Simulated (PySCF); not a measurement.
**WCl4O (SMILES O=[W](Cl)(Cl)(Cl)Cl): levels of theory compared**

Wanted: a comparison of 3 runs (BHLYP/def2-SVP, PBE0/def2-SVP, r2SCAN/def2-SVP) of WCl4O. The job is set up through a Python script.

Program for the calculation: PySCF 2.14.0.

## 1. The molecule

WCl4O has 6 atoms, charge 0, and is taken as a singlet. As SMILES, `O=[W](Cl)(Cl)(Cl)Cl`. The shape is that of a PBE0-D4/def2-TZVP optimisation.

Bond lengths: O1–W2 1.668 Å, W2–Cl3 2.287 Å, W2–Cl4 2.287 Å, W2–Cl5 2.287 Å, W2–Cl6 2.287 Å. Angles: O1–W2–Cl3 104.0°, O1–W2–Cl4 103.9°, O1–W2–Cl5 103.9°, O1–W2–Cl6 103.9°, Cl3–W2–Cl4 152.1°, Cl3–W2–Cl5 86.7°, Cl3–W2–Cl6 86.7°, Cl4–W2–Cl5 86.7°, Cl4–W2–Cl6 86.7°, Cl5–W2–Cl6 152.1°.

## 2. A single-point energy at BHLYP/def2-SVP (core potential) (run 1)

File calc.py:

```python
# O=[W](Cl)(Cl)(Cl)Cl
from pyscf import gto, dft

mol = gto.M(
    atom='''
O   -0.010050  -1.747150   0.186510
W   -0.000510  -0.089070   0.009510
Cl   1.915280   0.567920   1.072290
Cl  -1.910010   0.350500  -1.170330
Cl   1.129180   0.249450  -1.950250
Cl  -1.123900   0.668360   1.852270
''',
    spin=0,
    ecp={'W': 'def2-svp'},
    basis='def2-svp',
    charge=0,
    verbose=4,
    max_memory=1860,
)

mf = dft.RKS(mol)
mf.xc = 'bhandhlyp'
mf.grids.level = 5
mf.conv_tol = 1e-10
mf.kernel()
if not mf.converged:
    mf = mf.newton().run(mf.mo_coeff, mf.mo_occ)

e_final = mf.e_tot
print('E = %.10f Eh' % e_final)
```

On the command line:

```
$ OMP_NUM_THREADS=1 python calc.py
```

Output:

```text
PySCF version 2.14.0

[... 78 lines left out ...]
converged SCF energy = -1982.50845370954
E = -1982.5084537095 Eh
```

It took 38 s on 1 thread of Arm Neoverse V2, shared host; peak memory 0.68 GiB.

## 3. The energy at PBE0/def2-SVP (core potential) (run 2)

File job.py:

```python
from pyscf import gto, dft

mol = gto.Mole()
mol.atom = '''
O     -0.010050    -1.747150     0.186510
W     -0.000510    -0.089070     0.009510
Cl     1.915280     0.567920     1.072290
Cl    -1.910010     0.350500    -1.170330
Cl     1.129180     0.249450    -1.950250
Cl    -1.123900     0.668360     1.852270
'''
mol.max_memory = 1860
mol.charge = 0
mol.ecp = {'W': 'def2-svp'}
mol.basis = 'def2-svp'
mol.verbose = 3
mol.spin = 0
mol.build()

mf = dft.RKS(mol, xc='pbe0')
mf.grids.level = 5
mf.conv_tol = 1e-10
mf.kernel()
if not mf.converged:
    mf = mf.newton().run(mf.mo_coeff, mf.mo_occ)

e_final = mf.e_tot
print('E(%s) = %.9f' % ('PBE0', e_final))
```

On the command line:

```
$ OMP_NUM_THREADS=1 python job.py
```

Output:

```text
converged SCF energy = -1982.01907747005
E(PBE0) = -1982.019077470
```

It took 38 s on 1 thread of Arm Neoverse V2, shared host; peak memory 0.68 GiB.

## 4. A single-point energy at r2SCAN/def2-SVP (core potential) (run 3)

File mol.xyz:

```xyz
6

O     -0.010050    -1.747150     0.186510
W     -0.000510    -0.089070     0.009510
Cl     1.915280     0.567920     1.072290
Cl    -1.910010     0.350500    -1.170330
Cl     1.129180     0.249450    -1.950250
Cl    -1.123900     0.668360     1.852270
```

File calc.py:

```python
from pyscf import gto, dft

molecule = gto.Mole()
molecule.atom = 'mol.xyz'
molecule.verbose = 3
molecule.basis = 'def2-svp'
molecule.spin = 0
molecule.max_memory = 1860
molecule.ecp = {'W': 'def2-svp'}
molecule.build()

myscf = dft.RKS(molecule)
myscf.xc = 'r2scan'
myscf.grids.level = 5
myscf.conv_tol = 1e-10
myscf.kernel()
if not myscf.converged:
    myscf = myscf.newton().run(myscf.mo_coeff, myscf.mo_occ)

e_final = myscf.e_tot
print('E(%s) = %.9f' % ('R2SCAN', e_final))
```

On the command line:

```
$ OMP_NUM_THREADS=1 python calc.py
```

Output:

```text
converged SCF energy = -1982.62406303886
E(R2SCAN) = -1982.624063039
```

It took 77 s on 1 thread of Arm Neoverse V2, shared host; peak memory 0.69 GiB.

## 5. Overview of the runs

```csv
run,level,energy (Eh),dipole moment (D),HOMO energy (eV),LUMO energy (eV),wall time
1,BHLYP/def2-SVP (core potential),-1982.508454,0.71,-10.16,-4.26,38 s
2,PBE0/def2-SVP (core potential),-1982.019077,0.62,-9.00,-5.05,38 s
3,r2SCAN/def2-SVP (core potential),-1982.624063,0.57,-8.03,-5.69,77 s
```

## 6. Summary of results

| quantity | value |
| --- | --- |
| run 3: total energy | -1982.62406 Eh |
| run 3: dipole moment | 0.57 D |
| run 3: HOMO energy | -8.03 eV |
| run 3: LUMO energy | -5.69 eV |
| run 3: HOMO–LUMO gap | 2.34 eV |

What this shows: The dipole moment (its size) runs from 0.57 D (r2SCAN/def2-SVP) to 0.71 D (BHLYP/def2-SVP). The HOMO–LUMO gap runs from 2.34 eV (r2SCAN/def2-SVP) to 5.90 eV (BHLYP/def2-SVP). Totals of different functionals can't be ranked against each other. All runs together took 2.5 min, the longest 77 s.
